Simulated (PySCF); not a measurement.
# C7H10Si: a tour of settings, part 2 of 2

PySCF 2.14.0. Atoms count from 0.

## Step 5: Spin-spin couplings: PBE0/6-31G*

What the job is given:

```
{"job": {"kind": "j", "xc": "PBE0", "basis": "6-31G*", "scf": {"conv": 1e-08}}, "charge": 0, "multiplicity": 1}
C      2.806397     0.448628    -1.101246
C      1.990771     0.622742    -0.079079
C      1.260148    -0.479878     0.626426
C     -0.212154    -0.302829     0.428015
C     -1.062077     0.120252     1.374843
C     -2.453043     0.269597     0.975518
C     -2.740981    -0.018819    -0.299849
Si    -1.166928    -0.546551    -1.190956
H      3.302800     1.273863    -1.583459
H      3.021037    -0.531572    -1.495072
H      1.783466     1.616822     0.295887
H      1.500366    -0.445615     1.694324
H      1.576856    -1.445195     0.225033
H     -0.768976     0.342948     2.392816
H     -3.181947     0.599619     1.703945
H     -3.739717     0.055896    -0.695817
H     -1.178657    -1.941042    -1.637220
H     -0.746122     0.367452    -2.252432
```

Level: PBE0/6-31G* indirect spin-spin coupling, non-relativistic, gas phase.

The program printed:

```text
final grid: 144104 points
cycle   1  E = -561.6456484308  dE =  1.059e+00  |g| = 4.583e-01  |ddm| = 3.965e+00
cycle   2  E = -561.6425893116  dE =  3.059e-03  |g| = 4.714e-01  |ddm| = 1.027e+00
cycle   3  E = -561.7054838848  dE = -6.289e-02  |g| = 5.229e-02  |ddm| = 5.751e-01
cycle   4  E = -561.7058590292  dE = -3.751e-04  |g| = 3.645e-02  |ddm| = 7.754e-02
cycle   5  E = -561.7061878964  dE = -3.289e-04  |g| = 9.492e-03  |ddm| = 4.050e-02
cycle   6  E = -561.7062132486  dE = -2.535e-05  |g| = 1.696e-03  |ddm| = 1.253e-02
cycle   7  E = -561.7062139621  dE = -7.135e-07  |g| = 5.507e-04  |ddm| = 2.209e-03
cycle   8  E = -561.7062140364  dE = -7.431e-08  |g| = 1.550e-04  |ddm| = 6.406e-04
cycle   9  E = -561.7062140432  dE = -6.807e-09  |g| = 5.171e-05  |ddm| = 2.127e-04
converged SCF energy = -561.7062140432

Indirect spin-spin couplings (Hz)
  i      j    bonds     total        FC       PSO       DSO        SD
  0 C    1 C    1     87.571    95.685    -8.260     0.147         -
  0 C    2 C    2     -1.301    -0.979    -0.286    -0.036         -
  0 C    3 C    3      5.073     5.007     0.086    -0.021         -
  0 C    4 C    4      0.646     0.654     0.046    -0.054         -
  0 C    5 C    5     -0.164    -0.146     0.027    -0.045         -
  0 C    6 C    5      0.356     0.374     0.023    -0.041         -
  0 C    7 Si   4      0.210     0.230    -0.010    -0.002    -0.008
  0 C    8 H    1    161.788   160.926     0.206     0.656         -
  0 C    9 H    1    160.713   159.821     0.191     0.702         -
  0 C   10 H    2     -2.990    -1.335    -1.132    -0.523         -
  0 C   11 H    3      8.602     8.817     0.173    -0.388         -
  0 C   12 H    3      5.463     5.721    -0.306     0.048         -
  0 C   13 H    5     -0.259    -0.199     0.155    -0.215         -
  0 C   15 H    6     -0.257    -0.176     0.104    -0.184         -
  0 C   17 H    5      0.544     0.409    -0.005     0.141         -
  1 C    2 C    1     53.631    54.376    -0.978     0.234         -
  1 C    3 C    2    -10.490   -10.357    -0.213     0.080         -
  1 C    4 C    3      6.581     6.549     0.040    -0.008         -
  1 C    5 C    4     -3.649    -3.643     0.024    -0.030         -
  1 C    6 C    4      3.771     3.773     0.030    -0.033         -
  1 C    7 Si   3     -0.616    -0.620     0.008    -0.015     0.011
  1 C    8 H    2     -5.324    -3.546    -1.258    -0.519         -
  1 C    9 H    2     -5.627    -3.760    -1.377    -0.490         -
  1 C   10 H    1    160.649   159.822    -0.125     0.951         -
  1 C   11 H    2     -9.136    -9.083    -0.006    -0.048         -
  1 C   12 H    2     -6.548    -6.307    -0.162    -0.079         -
  1 C   13 H    4     -2.557    -2.520     0.002    -0.039         -
  1 C   14 H    5      0.975     1.041     0.116    -0.181         -
  1 C   15 H    5     -1.755    -1.666     0.114    -0.203         -
  2 C    3 C    1     52.792    53.601    -1.086     0.276         -
  2 C    4 C    2     -2.540    -2.228    -0.313     0.001         -
  2 C    5 C    3      7.141     7.137     0.063    -0.058         -
  2 C    6 C    3     -0.498    -0.418    -0.021    -0.059         -
  2 C    7 Si   2     -4.134    -4.192     0.056    -0.001     0.003
  2 C    8 H    3     10.131    10.379     0.201    -0.448         -
  2 C    9 H    3      6.762     6.877    -0.155     0.041         -
  2 C   10 H    2      3.527     3.638     0.044    -0.155         -
  2 C   11 H    1    147.564   145.863     0.701     1.000         -
  2 C   12 H    1    150.841   149.155     0.664     1.022         -
  2 C   13 H    3      6.107     6.184    -0.134     0.057         -
  2 C   14 H    4     -0.167    -0.076     0.190    -0.281         -
  2 C   15 H    4      0.999     1.144     0.171    -0.316         -
  2 C   16 H    3     -0.330    -0.283     0.007    -0.054         -
  2 C   17 H    3     -0.282    -0.239     0.027    -0.069         -
  3 C    4 C    1     91.368    99.221    -8.114     0.261         -
  3 C    5 C    2     -3.954    -4.164     0.192     0.018         -
  3 C    6 C    2     17.376    17.511    -0.169     0.034         -
  3 C    7 Si   1    -66.801   -66.717     1.101    -0.130    -1.054
  3 C    8 H    4     -2.201    -2.143     0.135    -0.194         -
  3 C    9 H    4     -1.989    -1.949    -0.000    -0.039         -
  3 C   10 H    3      2.682     2.530    -0.017     0.170         -
  3 C   11 H    2     -6.543    -6.373    -0.190     0.021         -
  3 C   12 H    2    -10.165   -10.081    -0.168     0.084         -
  3 C   13 H    2     -6.081    -4.456    -1.304    -0.321         -
  3 C   14 H    3      8.169     8.395     0.222    -0.449         -
  3 C   15 H    3     -1.201    -1.061     0.260    -0.400         -
  3 C   16 H    2      2.466     2.688    -0.126    -0.096         -
  3 C   17 H    2      1.294     1.511    -0.120    -0.098         -
  4 C    5 C    1     77.983    79.557    -1.822     0.248         -
  4 C    6 C    2     -5.244    -5.424     0.182    -0.003         -
  4 C    7 Si   2     -8.673    -8.866     0.228    -0.001    -0.033
  4 C    8 H    5      0.163     0.232     0.129    -0.197         -
  4 C    9 H    5     -0.184    -0.123     0.144    -0.206         -
  4 C   10 H    4     -0.305    -0.355    -0.052     0.102         -
  4 C   11 H    3      5.904     6.144    -0.402     0.162         -
  4 C   12 H    3     10.009    10.187     0.142    -0.320         -
  4 C   13 H    1    157.648   156.757    -0.136     1.028         -
  4 C   14 H    2      1.236     1.667    -0.204    -0.227         -
  4 C   15 H    3     13.417    13.665     0.236    -0.484         -
  4 C   16 H    3      3.139     3.433     0.020    -0.314         -
  4 C   17 H    3      3.174     3.459     0.022    -0.308         -
  5 C    6 C    1     87.014    94.998    -8.187     0.203         -
  5 C    7 Si   2     -5.238    -5.413     0.190     0.004    -0.020
  5 C   11 H    4     -0.943    -0.879     0.135    -0.199         -
  5 C   12 H    4     -3.830    -3.708     0.144    -0.266         -
  5 C   13 H    2      1.221     1.659    -0.210    -0.228         -
  5 C   14 H    1    158.326   157.586    -0.192     0.933         -
  5 C   15 H    2     -8.556    -6.772    -1.361    -0.423         -
  5 C   16 H    3      4.857     5.168     0.016    -0.326         -
  5 C   17 H    3      4.945     5.257     0.010    -0.322         -
  6 C    7 Si   1    -69.855   -69.974     1.205    -0.102    -0.983
  6 C    9 H    6     -0.233    -0.130     0.055    -0.159         -
  6 C   10 H    5     -0.204    -0.158     0.053    -0.099         -
  6 C   11 H    4      0.651     0.809     0.111    -0.269         -
  6 C   12 H    4      3.875     4.006     0.106    -0.237         -
  6 C   13 H    3      8.531     8.779     0.255    -0.502         -
  6 C   14 H    2     -6.430    -4.813    -1.145    -0.471         -
  6 C   15 H    1    164.030   163.265    -0.121     0.887         -
  6 C   16 H    2      1.086     1.337    -0.054    -0.198         -
  6 C   17 H    2      1.281     1.542    -0.066    -0.195         -
  7 Si  11 H    3     -7.453    -7.420    -0.162     0.247    -0.118
  7 Si  12 H    3     -1.958    -1.966     0.038    -0.042     0.012
  7 Si  13 H    3    -11.719   -12.022    -0.138     0.333     0.107
  7 Si  14 H    3    -12.985   -13.274    -0.152     0.338     0.103
  7 Si  15 H    2     -8.225    -8.237     0.074     0.216    -0.279
  7 Si  16 H    1   -181.371  -181.655     1.052    -0.305    -0.464
  7 Si  17 H    1   -187.691  -187.944     1.055    -0.313    -0.488
  8 H    9 H    2     -3.789    -2.485     2.064    -3.368         -
  8 H   10 H    3     10.184    10.873    -0.089    -0.600         -
  8 H   11 H    4     -3.015    -2.341     0.907    -1.582         -
  8 H   12 H    4     -0.878    -0.143     0.860    -1.595         -
  8 H   13 H    6     -0.262     0.046     0.442    -0.750         -
  8 H   14 H    7     -0.318    -0.018     0.389    -0.689         -
  8 H   15 H    7     -0.326    -0.009     0.330    -0.647         -
  8 H   16 H    6     -0.348     0.017     0.294    -0.659         -
  9 H   10 H    3     15.358    17.150     1.421    -3.213         -
  9 H   11 H    4     -3.324    -2.809     0.625    -1.140         -
  9 H   13 H    6     -0.197     0.133     0.501    -0.831         -
  9 H   14 H    7     -0.414    -0.070     0.444    -0.788         -
  9 H   15 H    7     -0.291     0.064     0.332    -0.687         -
 10 H   11 H    3      4.305     4.463     0.126    -0.284         -
 10 H   12 H    3      9.349    10.433     1.632    -2.716         -
 10 H   13 H    5      0.234     0.090    -0.241     0.385         -
 10 H   14 H    6     -0.201    -0.028     0.282    -0.454         -
 10 H   15 H    6     -0.273     0.058     0.373    -0.704         -
 10 H   16 H    5     -0.609     0.027     0.454    -1.090         -
 10 H   17 H    5      0.226     0.079    -0.096     0.243         -
 11 H   12 H    2    -14.762   -14.004     1.156    -1.914         -
 11 H   14 H    5     -0.166     0.117     0.494    -0.777         -
 11 H   16 H    4     -0.718    -0.232     0.535    -1.021         -
 11 H   17 H    4     -1.404    -0.809     0.688    -1.284         -
 12 H   13 H    4     -3.347    -2.864     0.691    -1.174         -
 12 H   14 H    5      0.811     1.299     0.700    -1.188         -
 12 H   15 H    5     -2.163    -1.617     0.570    -1.116         -
 13 H   14 H    3      3.712     3.858     0.112    -0.258         -
 13 H   15 H    4     -0.657     0.142     1.060    -1.859         -
 13 H   16 H    4     -0.814     0.022     0.667    -1.502         -
 13 H   17 H    4     -0.951    -0.120     0.664    -1.496         -
 14 H   15 H    3     10.957    11.623     0.039    -0.705         -
 14 H   16 H    4     -1.449    -0.602     0.651    -1.498         -
 14 H   17 H    4     -1.326    -0.481     0.640    -1.485         -
 15 H   16 H    3     -0.578     0.040     0.309    -0.927         -
 15 H   17 H    3     -0.602     0.023     0.298    -0.923         -
 16 H   17 H    2      2.015     3.932     0.135    -2.053         -
```

Run time: 29 s. Hardware: 1 thread of AMD EPYC 7R43, shared host; peak memory 0.83 GiB.

The run ended normally, but its values are not to be used for the molecule: the state lies near a triplet instability (lowest triplet Hessian root 0.044 Eh), which can inflate the couplings, so they are set aside. Its HOMO lies at -6.15 eV, against -6.45 eV in step 2 (PBE0/pcSseg-1), a different level, so the two don't compare directly.

## Step 6: Outcome

What follows sums up all 2 parts.

```
                                                              quantity                                               value
                                ¹³C shifts against TMS (PBE0/pcSseg-1)  157.1, 155.1, 149.5, 149.3, 133.2, 120.5, 45.8 ppm
¹H shifts against TMS (PBE0/pcSseg-1, means over atoms taken as alike)  7.20, 6.87, 6.11, 5.96, 5.41, 5.21, 4.54, 3.24 ppm
                               ²⁹Si shifts against TMS (PBE0/pcSseg-1)                                           -50.1 ppm
                                       lowest singlet (PBE0/def2-SVPD)                         4.13 eV (300 nm), f = 0.107
                                                        lowest triplet                                             2.51 eV
                                         property runs in this session     4, of which 1 failed and 1 gave unsound results
```

In words: Single values in the summary come from the first run of each kind that ended normally (PBE0/pcSseg-1; PBE0/def2-SVPD), which need not be the best level. The lowest singlet, at 4.13 eV, is HOMO→LUMO 0.98 and is bright. The lowest triplet lies 1.62 eV below the lowest singlet (triplets in Tamm-Dancoff, singlets in full TDDFT).
